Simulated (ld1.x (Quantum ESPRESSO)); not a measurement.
**Pseudopotential generation for Ir: TM, LDA (PZ)**

Aim: build the potential from the settings below, then test how well it stands in for the atom: other configurations, scattering, ghost states and the plane-wave cutoff that it needs.

The numbers are computed with ld1.x (Quantum ESPRESSO) 7.5 (LDA (PZ), scalar-relativistic, spin-unpolarised reference atom).

### 1 The atom and the settings

The settings as typed:

- element: iridium (Ir, Z = 77)
- type: norm-conserving Troullier–Martins (Kleinman–Bylander form)
- frozen core: [Xe] 4f14
- valence charge: 9
- reference configuration: 5d7 6s2 6p0
- partial waves: 6s (bound): rc 2.05 bohr; 6p (bound, empty): rc 3.35 bohr; 5d (bound): rc 2.05 bohr
- local potential: the d channel
- core correction: a·sin(br)/r model core inside 1.50 bohr

An earlier all-electron run gives the scale for the radii.

All-electron outer shells of the reference configuration (LDA (PZ), scalar-relativistic, ld1.x):

```tsv
shell	level (eV)	outermost node (bohr)	outermost maximum (bohr)
4f	-62.55	–	0.39
5p	-54.92	0.54	1.01
5d	-7.36	0.59	1.31
6s	-6.59	1.17	2.38
6p	-1.35	1.39	3.43
```

### 2 Generation

Input file Ir.in:

```
 &input
   title='Ir', zed=77., rel=1, dft='PZ', iswitch=3,
   config='[Xe] 4f14 5d7 6s2 6p0',
   nld=3, rlderiv=3.65, eminld=-3.0, emaxld=5.0, deld=0.02
 /
 &inputp
   pseudotype=2, tm=.true., lloc=2,
   nlcc=.true., rcore=1.50,
   file_pseudopw='Ir.UPF', file_wfcaegen='ae.wfc', file_wfcncgen='nc.wfc', file_beta='beta', file_chi='chi'
 /
3
6S  1  0   2.00   0.00  2.05  2.05  0.0
6P  2  1   0.00   0.00  3.35  3.35  0.0
5D  3  2   7.00   0.00  2.05  2.05  0.0
 &test
   configts(1)='5d7 6s2 6p0'
 /
```

On the command line:

```
$ ld1.x < Ir.in > Ir.out
```

The output, Ir.out (without the banner and most projector matrices):

```text
     Program LD1 v.7.5
     --------------------------- All-electron run ----------------------------

     Ir
     scalar relativistic calculation

     atomic number is 77.00
     dft =PZ   lsd =0 sic =0 latt =0  beta=0.20 tr2=1.0E-14
     Exchange-correlation= PZ
                           (   1   1   0   0   0   0   0)
     mesh =1277 r(mesh) = 100.10249 a.u. xmin = -7.00 dx = 0.01250
     1 Ry =  13.60569312 eV, c = 137.03599908

     n l     nl                  e(Ry)          e(Ha)          e(eV)
     1 0     1S 1( 2.00)     -5591.5143     -2795.7572    -76076.4280
     2 0     2S 1( 2.00)      -978.2370      -489.1185    -13309.5924
     2 1     2P 1( 6.00)      -850.1032      -425.0516    -11566.2427
     3 0     3S 1( 2.00)      -228.7729      -114.3865     -3112.6142
     3 1     3P 1( 6.00)      -191.3152       -95.6576     -2602.9756
     4 0     4S 1( 2.00)       -48.7551       -24.3775      -663.3464
     4 1     4P 1( 6.00)       -36.4667       -18.2333      -496.1544
     3 2     3D 1(10.00)      -150.0340       -75.0170     -2041.3163
     5 0     5S 1( 2.00)        -7.2248        -3.6124       -98.2978
     5 1     5P 1( 6.00)        -4.0368        -2.0184       -54.9232
     4 2     4D 1(10.00)       -21.3790       -10.6895      -290.8762
     4 3     4F 1(14.00)        -4.5971        -2.2986       -62.5469
     5 2     5D 1( 7.00)        -0.5407        -0.2703        -7.3563
     6 0     6S 1( 2.00)        -0.4845        -0.2422        -6.5917
     6 1     6P 1( 0.00)        -0.0993        -0.0497        -1.3515

     final scf error:  1.1E-15 reached in  27 iterations

     Etot =  -35635.003759 Ry,  -17817.501879 Ha, -484838.925575 eV

     Ekin =   39618.148403 Ry,   19809.074201 Ha,  539032.369272 eV
     Encl =  -88452.436382 Ry,  -44226.218191 Ha,-1203456.705395 eV
     Eh   =   13871.316066 Ry,    6935.658033 Ha,  188728.869613 eV
     Exc  =    -672.031846 Ry,    -336.015923 Ha,   -9143.459065 eV

     normalization and overlap integrals

     s(1S/1S) =  1.000000  <r> =   0.0174  <r2> =    0.0004  r(max) =   0.0108
     s(2S/2S) =  1.000000  <r> =   0.0736  <r2> =    0.0064  r(max) =   0.0620
     s(2P/2P) =  1.000000  <r> =   0.0663  <r2> =    0.0054  r(max) =   0.0514
     s(3S/3S) =  1.000000  <r> =   0.1906  <r2> =    0.0415  r(max) =   0.1749
     s(3P/3P) =  1.000000  <r> =   0.1914  <r2> =    0.0425  r(max) =   0.1749
     s(4S/4S) =  1.000000  <r> =   0.4236  <r2> =    0.2025  r(max) =   0.3990
     s(4P/4P) =  1.000000  <r> =   0.4508  <r2> =    0.2311  r(max) =   0.4195
     s(3D/3D) =  1.000000  <r> =   0.1733  <r2> =    0.0352  r(max) =   0.1414
     s(5S/5S) =  1.000000  <r> =   0.9766  <r2> =    1.0709  r(max) =   0.8880
     s(5P/5P) =  1.000000  <r> =   1.1329  <r2> =    1.4540  r(max) =   1.0062
     s(4D/4D) =  1.000000  <r> =   0.4787  <r2> =    0.2651  r(max) =   0.4247
     s(4F/4F) =  1.000000  <r> =   0.5352  <r2> =    0.3510  r(max) =   0.3940
     s(5D/5D) =  1.000000  <r> =   1.7212  <r2> =    3.5727  r(max) =   1.3083
     s(6S/6S) =  1.000000  <r> =   2.8819  <r2> =    9.5116  r(max) =   2.3838
     s(6P/6P) =  1.000000  <r> =   4.4658  <r2> =   23.6393  r(max) =   3.4253

     ------------------------ End of All-electron run ------------------------

     --------------------- Generating NC pseudopotential ---------------------

      Generating local pot.: lloc=2, matching radius rcloc =   2.0500

      Computing core charge for nlcc:

       r > 1.50 : true rho core
       r < 1.50 : rho core = a sin(br)/r    a=   6.02  b=   1.79

      Integrated core pseudo-charge :   6.53

      Wfc   6S  rcut= 2.026  Using Troullier-Martins method

      Wfc   6P  rcut= 3.341  Using Troullier-Martins method

     ------------------- End of pseudopotential generation -------------------

     [... the all-electron block is printed once more ...]


     Computing logarithmic derivative in   3.66916
     Computing logarithmic derivative in   3.66916
     Computing the partial wave expansion
     R is outside the sphere for l=    0 j= 0.00
     R is outside the sphere for l=    1 j= 0.00
       no projector for channel:   2

     ---------------------- Testing the pseudopotential ----------------------

     Ir
     scalar relativistic calculation

     atomic number is 77.00   valence charge is  9.00
     dft =PZ   lsd =0 sic =0 latt =0  beta=0.20 tr2=1.0E-14
     mesh =1277 r(mesh) = 100.10249 xmin = -7.00 dx = 0.01250

     n l     nl             e AE (Ry)        e PS (Ry)    De AE-PS (Ry)
     3 2     5D   1( 7.00)       -0.54068       -0.54068        0.00000
     1 0     6S   1( 2.00)       -0.48448       -0.48448        0.00000
     2 1     6P   1( 0.00)       -0.09933       -0.09933        0.00000

     eps = 6.3E-15  iter = 11

     Etot =  -35635.003759 Ry,  -17817.501879 Ha, -484838.925575 eV
     Etotps =   -48.423363 Ry,     -24.211681 Ha,    -658.833414 eV

     Ekin =      30.772572 Ry,      15.386286 Ha,     418.682169 eV
     Encl =    -100.897142 Ry,     -50.448571 Ha,   -1372.775553 eV
     Ehrt =      37.476714 Ry,      18.738357 Ha,     509.896673 eV
     Ecxc =     -16.981226 Ry,      -8.490613 Ha,    -231.041353 eV
     (Ecc =      -7.429973 Ry,      -3.714986 Ha,    -101.089926 eV)
     Epseu=       1.205720 Ry,       0.602860 Ha,      16.404651 eV

     ---------------------- End of pseudopotential test ----------------------
```

Run time: 2.2 s. Hardware: 1 thread, shared host. This counts the later configuration tests of the new file too.

Partial waves on a coarse radial grid (AE all-electron, PS pseudo):

```tsv
r (bohr)	6p AE	6p PS
0.168	-0.0675	0.0021
0.335	0.1203	0.0082
0.503	0.0223	0.0186
0.670	-0.1306	0.0334
0.838	-0.1993	0.0528
1.005	-0.1836	0.0769
1.172	-0.1172	0.1060
1.340	-0.0281	0.1402
1.508	0.0653	0.1791
1.675	0.1527	0.2216
1.842	0.2303	0.2666
2.010	0.2972	0.3125
2.178	0.3527	0.3568
2.345	0.3975	0.3969
2.512	0.4330	0.4314
2.680	0.4603	0.4593
2.848	0.4804	0.4801
3.015	0.4943	0.4942
3.182	0.5028	0.5028
3.350	0.5068	0.5068
3.518	0.5070	0.5070
3.685	0.5040	0.5040
3.852	0.4982	0.4982
4.020	0.4902	0.4902
4.188	0.4804	0.4804
4.355	0.4691	0.4691
```

### 3 Testing the new file in other configurations

Input file Ir.test.in:

```
 &input
   title='Ir', zed=77., rel=1, dft='PZ', iswitch=2,
   config='[Xe] 4f14 5d7 6s2 6p0'
 /
 &test
   file_pseudo='Ir.UPF', nconf=10,
   configts(1)='5d7 6s2 6p0',
   configts(2)='5d7 6s1 6p0',
   configts(3)='5d7 6s0 6p0',
   configts(4)='5d6 6s0 6p0',
   configts(5)='5d6 6s2 6p1',
   configts(6)='5d8 6s0 6p0',
   configts(7)='5d7 6s1.5 6p0',
   configts(8)='5d6 6s2 6p0',
   configts(9)='5d7 6s2 6p0', lsdts(9)=1,
   configts(10)='5d7 6s1 6p0', lsdts(10)=1
 /
```

On the command line:

```
$ ld1.x < Ir.test.in > Ir.test.out
```

Ir.test.out, the pseudopotential blocks, each with the warnings that came before it:

```text
     ---------------------- Testing the pseudopotential ----------------------

     Ir
     scalar relativistic calculation

     atomic number is 77.00   valence charge is  9.00
     dft =PZ   lsd =0 sic =0 latt =0  beta=0.20 tr2=1.0E-14
     mesh =1277 r(mesh) = 100.10249 xmin = -7.00 dx = 0.01250

     n l     nl             e AE (Ry)        e PS (Ry)    De AE-PS (Ry)
     3 2     5D   1( 7.00)       -0.54068       -0.54068        0.00000
     1 0     6S   1( 2.00)       -0.48448       -0.48448        0.00000
     2 1     6P   1( 0.00)       -0.09933       -0.09933        0.00000

     eps = 1.8E-15  iter =  9

     Etot =  -35635.003759 Ry,  -17817.501879 Ha, -484838.925575 eV
     Etotps =   -48.423363 Ry,     -24.211682 Ha,    -658.833422 eV

     Ekin =      30.772571 Ry,      15.386286 Ha,     418.682164 eV
     Encl =    -100.897143 Ry,     -50.448572 Ha,   -1372.775567 eV
     Ehrt =      37.476715 Ry,      18.738357 Ha,     509.896683 eV
     Ecxc =     -16.981226 Ry,      -8.490613 Ha,    -231.041355 eV
     (Ecc =      -7.429973 Ry,      -3.714986 Ha,    -101.089926 eV)
     Epseu=       1.205720 Ry,       0.602860 Ha,      16.404653 eV

     ---------------------- End of pseudopotential test ----------------------

     Warning: n=2, l=1 expected 0 nodes, found 1
     ---------------------- Testing the pseudopotential ----------------------

     Ir
     [...]
     n l     nl             e AE (Ry)        e PS (Ry)    De AE-PS (Ry)
     3 2     5D   1( 7.00)       -1.14548       -1.14434       -0.00114
     1 0     6S   1( 1.00)       -1.02283       -1.02369        0.00087
     2 1     6P   1( 0.00)       -0.54569       -0.60080        0.05511  !

     eps = 1.5E-16  iter = 14

     Etot =  -35634.255176 Ry,  -17817.127588 Ha, -484828.740598 eV
     Etotps =   -47.674140 Ry,     -23.837070 Ha,    -648.639715 eV
     dEtot_ae =       0.748582 Ry
     dEtot_ps =       0.749224 Ry,   Delta E=      -0.000642 Ry

     [...]
     ---------------------- End of pseudopotential test ----------------------

     ---------------------- Testing the pseudopotential ----------------------

     Ir
     [...]
     n l     nl             e AE (Ry)        e PS (Ry)    De AE-PS (Ry)
     3 2     5D   1( 7.00)       -1.81603       -1.81419       -0.00184
     1 0     6S   1( 0.00)       -1.60789       -1.61053        0.00264
     2 1     6P   1( 0.00)       -1.04838       -1.29525        0.24687  !

     eps = 8.8E-16  iter = 10

     Etot =  -35632.943230 Ry,  -17816.471615 Ha, -484810.890654 eV
     Etotps =   -46.360119 Ry,     -23.180060 Ha,    -630.761555 eV
     dEtot_ae =       2.060529 Ry
     dEtot_ps =       2.063244 Ry,   Delta E=      -0.002716 Ry

     [...]
     ---------------------- End of pseudopotential test ----------------------

     ---------------------- Testing the pseudopotential ----------------------

     Ir
     [...]
     n l     nl             e AE (Ry)        e PS (Ry)    De AE-PS (Ry)
     3 2     5D   1( 6.00)       -2.73329       -2.74145        0.00816  !
     1 0     6S   1( 0.00)       -2.33844       -2.34215        0.00371
     2 1     6P   1( 0.00)       -1.67704       -1.67704        0.00000

     eps = 1.4E-15  iter =  9

     Etot =  -35630.676362 Ry,  -17815.338181 Ha, -484780.048339 eV
     Etotps =   -44.090348 Ry,     -22.045174 Ha,    -599.879741 eV
     dEtot_ae =       4.327397 Ry
     dEtot_ps =       4.333016 Ry,   Delta E=      -0.005619 Ry

     [...]
     ---------------------- End of pseudopotential test ----------------------

     BEWARE! Errors in PS-KS equations
     ---------------------- Testing the pseudopotential ----------------------

     Ir
     [...]
     n l     nl             e AE (Ry)        e PS (Ry)    De AE-PS (Ry)
     3 2     5D   1( 6.00)       -0.80756       -1.31167        0.50411  !
     1 0     6S   1( 2.00)       -0.63496       -1.09805        0.46309  !
     2 1     6P   1( 1.00)       -0.18949       -0.18949        0.00000

     eps = 5.1E-15  iter = 26

     Etot =  -35634.475620 Ry,  -17817.237810 Ha, -484831.739885 eV
     Etotps =   -47.697607 Ry,     -23.848803 Ha,    -648.958997 eV
     dEtot_ae =       0.528138 Ry
     dEtot_ps =       0.725757 Ry,   Delta E=      -0.197618 Ry

     [...]
     ---------------------- End of pseudopotential test ----------------------

     ---------------------- Testing the pseudopotential ----------------------

     Ir
     [...]
     n l     nl             e AE (Ry)        e PS (Ry)    De AE-PS (Ry)
     3 2     5D   1( 8.00)       -0.99708       -0.99283       -0.00424
     1 0     6S   1( 0.00)       -0.94797       -0.95166        0.00369
     2 1     6P   1( 0.00)       -0.49776       -0.50222        0.00446

     eps = 1.1E-15  iter =  7

     Etot =  -35634.340439 Ry,  -17817.170219 Ha, -484829.900652 eV
     Etotps =   -47.753904 Ry,     -23.876952 Ha,    -649.724958 eV
     dEtot_ae =       0.663320 Ry
     dEtot_ps =       0.669460 Ry,   Delta E=      -0.006140 Ry

     [...]
     ---------------------- End of pseudopotential test ----------------------

     ---------------------- Testing the pseudopotential ----------------------

     Ir
     [...]
     n l     nl             e AE (Ry)        e PS (Ry)    De AE-PS (Ry)
     3 2     5D   1( 7.00)       -0.83362       -0.83303       -0.00059
     1 0     6S   1( 1.50)       -0.74644       -0.74680        0.00036
     2 1     6P   1( 0.00)       -0.31278       -0.31300        0.00022

     eps = 1.9E-15  iter =  9

     Etot =  -35634.696804 Ry,  -17817.348402 Ha, -484834.749251 eV
     Etotps =   -48.116216 Ry,     -24.058108 Ha,    -654.654474 eV
     dEtot_ae =       0.306954 Ry
     dEtot_ps =       0.307147 Ry,   Delta E=      -0.000193 Ry

     [...]
     ---------------------- End of pseudopotential test ----------------------

     ---------------------- Testing the pseudopotential ----------------------

     Ir
     [...]
     n l     nl             e AE (Ry)        e PS (Ry)    De AE-PS (Ry)
     3 2     5D   1( 6.00)       -1.30504       -1.31167        0.00663  !
     1 0     6S   1( 2.00)       -1.09892       -1.09805       -0.00088
     2 1     6P   1( 0.00)       -0.59166       -0.59166        0.00000

     eps = 1.3E-15  iter =  9

     Etot =  -35634.091382 Ry,  -17817.045691 Ha, -484826.512055 eV
     Etotps =   -47.508120 Ry,     -23.754060 Ha,    -646.380896 eV
     dEtot_ae =       0.912377 Ry
     dEtot_ps =       0.915244 Ry,   Delta E=      -0.002867 Ry

     [...]
     ---------------------- End of pseudopotential test ----------------------

     ---------------------- Testing the pseudopotential ----------------------

     Ir
     [...]
     n l     nl             e AE (Ry)        e PS (Ry)    De AE-PS (Ry)
     3 2     5D   1( 5.00)       -0.58973       -0.59572        0.00599  !
     1 0     6S   1( 1.00)       -0.51013       -0.51172        0.00160
     2 1     6P   1( 0.00)       -0.10880       -0.10929        0.00050
     3 2     5D   2( 2.00)       -0.47646       -0.46626       -0.01020  !
     1 0     6S   2( 1.00)       -0.45277       -0.45080       -0.00198
     2 1     6P   2( 0.00)       -0.08893       -0.08855       -0.00038

     eps = 1.5E-15  iter = 25

     Etot =  -35635.088408 Ry,  -17817.544204 Ha, -484840.077293 eV
     Etotps =   -48.520239 Ry,     -24.260120 Ha,    -660.151485 eV
     dEtot_ae =      -0.084650 Ry
     dEtot_ps =      -0.096876 Ry,   Delta E=       0.012226 Ry

     [...]
     ---------------------- End of pseudopotential test ----------------------

     ---------------------- Testing the pseudopotential ----------------------

     Ir
     [...]
     n l     nl             e AE (Ry)        e PS (Ry)    De AE-PS (Ry)
     3 2     5D   1( 5.00)       -1.20154       -1.20630        0.00476
     1 0     6S   1( 1.00)       -1.06813       -1.07018        0.00205
     2 1     6P   1( 0.00)       -0.57486       -0.66757        0.09271  !
     3 2     5D   2( 2.00)       -1.05894       -1.04556       -0.01337  !
     1 0     6S   2( 0.00)       -0.94994       -0.94789       -0.00205
     2 1     6P   2( 0.00)       -0.49656       -0.49574       -0.00082

     eps = 2.8E-15  iter =  9

     Etot =  -35634.389582 Ry,  -17817.194791 Ha, -484830.569281 eV
     Etotps =   -47.823310 Ry,     -23.911655 Ha,    -650.669286 eV
     dEtot_ae =       0.614176 Ry
     dEtot_ps =       0.600053 Ry,   Delta E=       0.014123 Ry

     [...]
     ---------------------- End of pseudopotential test ----------------------
```

1 test gave no usable energy difference (5d6 6s2 6p1).

Energies count from the reference configuration 5d7 6s2 6p0; the error is all-electron less pseudo. Spin-polarised rows fill open shells by Hund's rule and count from the unpolarised reference. A star marks tests that logged a warning.

| valence configuration | charge | ΔE all-electron (eV) | error AE − PS (meV) |
| --- | --- | --- | --- |
| 5d7 6s1 6p0 * | +1 | 10.185 | -8.7 |
| 5d7 6s0 6p0 | +2 | 28.035 | -37 |
| 5d6 6s0 6p0 | +3 | 58.877 | -76 |
| 5d8 6s0 6p0 | +1 | 9.025 | -84 |
| 5d7 6s1.5 6p0 | +0.5 | 4.176 | -2.6 |
| 5d6 6s2 6p0 | +1 | 12.414 | -39 |
| 5d7 6s2 6p0 (spin-polarised) | 0 | -1.152 | +166 |
| 5d7 6s1 6p0 (spin-polarised) | +1 | 8.356 | +192 |

### 4 Logarithmic derivatives

Taken from the files of the generation run. The phase is arctan(r·u′/u) with u = r·R, unwrapped, with energies in Ry. A pole is an energy at which the radial function vanishes at the test radius. The pseudo phase is shifted by a multiple of π to meet the all-electron one at the reference energy. Levels narrower than the energy grid can be missing from the poles. Where the grid stepped over a known ghost or core level, its pole and its step of π were put in at the level's energy. The last column is the largest difference on the grid between −1 and +1 Ry.

```tsv
channel	radius (bohr)	reference (Ry)	poles AE	poles PS	window around the reference with phases within 0.05 rad (Ry)	largest difference near zero (rad)
s	3.67	-0.48	-0.04, 3.92	-0.05, 3.55	below 1.3	0.007
p	3.67	-0.10	0.86	-0.77, 0.87, 4.83	-0.7 to 2.6	3.109
d	3.67	-0.54	-0.47, 2.46	-0.47, 2.45	below 4.3	0.004
```

Phases (rad) along the scan:

```tsv
E (Ry)	p AE	p PS	d AE	d PS
-3.00	1.405	4.545	1.414	1.414
-2.52	1.387	4.528	1.400	1.400
-2.04	1.362	4.503	1.380	1.380
-1.56	1.324	4.464	1.351	1.351
-1.08	1.255	4.390	1.293	1.293
-0.60	1.074	1.086	0.224	0.224
-0.12	-0.055	-0.055	-1.840	-1.841
0.36	-1.351	-1.348	-2.066	-2.066
0.84	-1.566	-1.562	-2.981	-2.986
1.32	-1.672	-1.667	-4.300	-4.303
1.80	-1.784	-1.778	-4.577	-4.578
2.28	-2.027	-2.021	-4.684	-4.685
2.76	-3.305	-3.399	-4.754	-4.755
3.24	-4.351	-4.390	-4.821	-4.824
3.72	-4.549	-4.573	-4.920	-4.926
4.20	-4.630	-4.651	-5.184	-5.219
4.68	-4.678	-4.700	-6.774	-6.912
```

### 5 Cutoff and ghost test in a Bessel basis

A separate test, outside the generator: the pseudo-atom's Hamiltonian at the reference potential is diagonalised in spherical Bessel functions j_l(qr) that vanish at 20 bohr, with q² up to the cutoff.

All-electron valence levels (Ry): 6s -0.4845, 6p -0.0993, 5d -0.5407. The lowest levels of each channel (Ry) by cutoff; the last column sums, over occupied levels, occupation times the distance from the level at 400 Ry. A positive value at high cutoff is not a bound level.

```tsv
cutoff (Ry)	s #1	s #2	p #1	p #2	d #1	f #1	Σ f·Δε (mRy)
8	-1.1641	-0.4518	-0.0992	0.0528	-0.0456	0.1149	3531.1
12	-2.8645	-0.4742	-0.0993	0.0528	-0.2282	0.1149	2208.1
18	-3.8971	-0.4827	-0.3940	-0.0993	-0.4280	0.1149	792.2
25	-4.0968	-0.4834	-0.7007	-0.0993	-0.5073	0.1149	235.9
30	-4.1193	-0.4835	-0.7530	-0.0993	-0.5306	0.1149	72.2
40	-4.1209	-0.4843	-0.7723	-0.0993	-0.5404	0.1149	2.6
50	-4.1215	-0.4843	-0.7730	-0.0993	-0.5406	0.1149	0.9
60	-4.1215	-0.4844	-0.7732	-0.0993	-0.5406	0.1149	0.5
400	-4.1217	-0.4845	-0.7736	-0.0993	-0.5407	0.1149	0.0
```

The sum stays within 10 mRy from 40 Ry and within 1 mRy from 50 Ry. The sum leaves out empty levels, which can need more. Ghost test: ghost states, bound below the all-electron valence or empty levels of the same l: s at -56.1 eV, p at -10.5 eV.

### 6 Summary of results

| quantity | value |
| --- | --- |
| cutoffs for 10 and 1 mRy, occupied levels | 40 Ry and 50 Ry |
| bound ghosts | s at -56.08 eV, p at -10.52 eV |
| largest test error (AE − PS), unpolarised tests | -84 meV, for 5d8 6s0 6p0 (1 test unsolved) |
| largest phase difference near zero energy, channels read | 3.109 rad |

What this shows: A bound ghost (s, p) makes it unfit for use: electrons can fall into a state that the atom doesn't have. The worst unpolarised test, 5d8 6s0 6p0, is off by 84 meV on 9.0 eV; by total energies transferability rates as fair where solved. Of the tests 1 gave no usable energy difference, which is a warning in itself. By its cutoff, 40 Ry for the looser tolerance, it is of middling hardness. The slowest occupied level is 5d: taken alone it needs 40 Ry to come within 1 mRy, against 30 Ry for 6s. Of the channels read, p scatters worst near zero energy, by up to 3.11 rad. A step near π is an extra or missing state, not a misfit of shape. The pseudo curves have a pole with no partner nearby in the atom's: p at -0.77 Ry. All of this concerns the isolated atom, not yet a solid.
